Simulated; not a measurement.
**A Zn vacancy in chalcopyrite ZnSiP2, 63 atoms, charge −2**

Aim: the barrier for an atom's jump, from a relaxed start and a climbing-image band; single points by other levels frame it (PBEsol and HSE06).

Method: density functional theory, PAW datasets, plane waves.

### 1 Starting point

63 atoms (15 Zn, 16 Si, 32 P); a = 10.705 Å, b = 10.705 Å, c = 10.445 Å, α = 90.00°, β = 90.00°, γ = 90.00°. All atoms were shaken off their sites by about 0.02 Å along each axis. Defect site 1: (0.500, 0.250, 0.250).

Plan of the steps: (2) PBEsol relaxation at the single k point (¼, ¼, ¼), on 1 × NVIDIA GB200 with 8 threads of Arm Neoverse-V2; (3) HSE06 single point at the single k point (¼, ¼, ¼), on 1 × NVIDIA GB200 with 8 threads of Arm Neoverse-V2; (4) PBEsol band at the single k point (¼, ¼, ¼), on 1 × NVIDIA GB200 with 8 threads of Arm Neoverse-V2; (5) HSE06 single point at the single k point (¼, ¼, ¼), on 1 × NVIDIA GB200 with 8 threads of Arm Neoverse-V2.

### 2 Relaxation of the positions (PBEsol)

in.yaml

```yaml
crystal:
  lattice:
    - [10.704629, -0.000052, -0.000014]
    - [-0.000052, 10.704629, -0.000014]
    - [-0.000013, -0.000013, 10.445182]
  atoms:
    - { symbol: Zn, position: [0.999270, 0.000571, 0.998286] }
    - { symbol: Zn, position: [0.000445, 0.498422, 0.999555] }
    - { symbol: Zn, position: [0.499278, 0.999080, 0.001453] }
    - { symbol: Zn, position: [0.499263, 0.499741, 0.000043] }
    - { symbol: Zn, position: [0.001558, 0.248834, 0.250868] }
    - { symbol: Zn, position: [0.999852, 0.750089, 0.245745] }
    - { symbol: Zn, position: [0.502300, 0.748622, 0.250218] }
    - { symbol: Zn, position: [0.248474, 0.002591, 0.751358] }
    - { symbol: Zn, position: [0.252922, 0.497770, 0.753538] }
    - { symbol: Zn, position: [0.751120, 0.000820, 0.750069] }
    - { symbol: Zn, position: [0.750247, 0.499300, 0.749666] }
    - { symbol: Zn, position: [0.248762, 0.250296, 0.500417] }
    - { symbol: Zn, position: [0.251788, 0.748533, 0.497969] }
    - { symbol: Zn, position: [0.750473, 0.249925, 0.502358] }
    - { symbol: Zn, position: [0.750761, 0.750077, 0.503471] }
    - { symbol: Si, position: [0.002884, 0.999967, 0.500356] }
    - { symbol: Si, position: [0.001533, 0.500637, 0.500649] }
    - { symbol: Si, position: [0.500115, 0.000295, 0.499650] }
    - { symbol: Si, position: [0.501434, 0.499910, 0.497941] }
    - { symbol: Si, position: [0.251133, 0.996688, 0.251353] }
    - { symbol: Si, position: [0.247244, 0.498644, 0.252353] }
    - { symbol: Si, position: [0.751384, 0.000614, 0.251683] }
    - { symbol: Si, position: [0.751493, 0.497226, 0.247451] }
    - { symbol: Si, position: [0.247320, 0.251340, 0.999434] }
    - { symbol: Si, position: [0.251909, 0.751779, 0.996106] }
    - { symbol: Si, position: [0.748662, 0.249759, 0.996411] }
    - { symbol: Si, position: [0.752247, 0.751249, 0.994767] }
    - { symbol: Si, position: [0.997963, 0.248229, 0.750790] }
    - { symbol: Si, position: [0.998225, 0.747089, 0.752029] }
    - { symbol: Si, position: [0.498168, 0.249151, 0.749641] }
    - { symbol: Si, position: [0.497240, 0.753837, 0.751396] }
    - { symbol: P, position: [0.129310, 0.123298, 0.125954] }
    - { symbol: P, position: [0.132654, 0.622957, 0.125651] }
    - { symbol: P, position: [0.627851, 0.124578, 0.125666] }
    - { symbol: P, position: [0.632871, 0.624362, 0.127252] }
    - { symbol: P, position: [0.116297, 0.123939, 0.627584] }
    - { symbol: P, position: [0.117823, 0.625291, 0.624665] }
    - { symbol: P, position: [0.618243, 0.124779, 0.628175] }
    - { symbol: P, position: [0.618934, 0.624388, 0.623466] }
    - { symbol: P, position: [0.365207, 0.375320, 0.126114] }
    - { symbol: P, position: [0.368466, 0.873103, 0.123365] }
    - { symbol: P, position: [0.867936, 0.374735, 0.123773] }
    - { symbol: P, position: [0.865129, 0.877992, 0.123183] }
    - { symbol: P, position: [0.375186, 0.118207, 0.375080] }
    - { symbol: P, position: [0.374706, 0.620764, 0.376365] }
    - { symbol: P, position: [0.869831, 0.119153, 0.376329] }
    - { symbol: P, position: [0.877367, 0.618928, 0.376331] }
    - { symbol: P, position: [0.123918, 0.384885, 0.376145] }
    - { symbol: P, position: [0.128436, 0.881666, 0.376730] }
    - { symbol: P, position: [0.624191, 0.385132, 0.378018] }
    - { symbol: P, position: [0.625186, 0.882803, 0.375186] }
    - { symbol: P, position: [0.126644, 0.364111, 0.871454] }
    - { symbol: P, position: [0.126482, 0.867897, 0.873532] }
    - { symbol: P, position: [0.625209, 0.369101, 0.874706] }
    - { symbol: P, position: [0.625159, 0.868441, 0.875999] }
    - { symbol: P, position: [0.380136, 0.373803, 0.624264] }
    - { symbol: P, position: [0.382310, 0.874827, 0.622033] }
    - { symbol: P, position: [0.883002, 0.371482, 0.623133] }
    - { symbol: P, position: [0.881904, 0.874809, 0.624935] }
    - { symbol: P, position: [0.376484, 0.132762, 0.873290] }
    - { symbol: P, position: [0.376757, 0.630122, 0.874702] }
    - { symbol: P, position: [0.876638, 0.130645, 0.873706] }
    - { symbol: P, position: [0.874003, 0.630284, 0.871660] }
  symmetry: { detect: false }
kpoints:
  mp_grid: { grid: [1, 1, 1], shift: [0.25, 0.25, 0.25] }
hamiltonian:
  xc: pbesol
total_charge: -2
scf:
  occupations: { method: fermi_dirac, width: 0.01 }
relax:
  f_tol: 0.03
  max_steps: 80
  escape_saddle: false
  adjacent_minimum: "off"
output:
  forces: true
  eigenvalues: true
  populations: true
  charged_corrections: { epsilon: 11 }
```

Launch:

```
> dft run in.yaml --threads 8 --pin off --max-ram 118750MiB --runs-dir r --events-out ev --progress --plain --backend cuda --devices 0, --max-vram 170GiB
```

The runs that follow: HSE06 single point; Elastic band between the two sites; HSE06 on the same atoms.

**Question.** What will these runs give? Wanted: for each run, top filled to lowest empty.

The runs gave:

| level | time | top filled to lowest empty (eV) |
| --- | --- | --- |
| PBEsol, relaxation | 3.7 s (GPU) | 1.61 |
| HSE06 | 16 s (GPU) | 2.41 |
| HSE06, at the band's top | 16 s (GPU) | 2.17 |

```
                   quantity                             value
                 relaxation  5 recorded steps, 1.04 eV gained
              largest shift                      0.30 Å (P50)
barrier forwards, backwards                     1.24, 1.24 eV
                       jump                      Zn by 3.48 Å
            band iterations                                 8
    top less start by HSE06                           1.31 eV
```

Relaxation gains 1.04 eV, with shifts up to 0.30 Å (P50). The PBEsol barrier is 1.24 eV forwards and 1.24 eV back, about 48 times kT at 300 K, without charge corrections. The cell's size and k points aren't converged for it. The program's check left the order of the top open. On the same two geometries HSE06 gives 1.31 eV. At the same k points, PBEsol gives a spacing 0.80 eV smaller than the 2.41 eV of HSE06. In a defect cell this spacing can involve defect levels, so it need not be the gap.
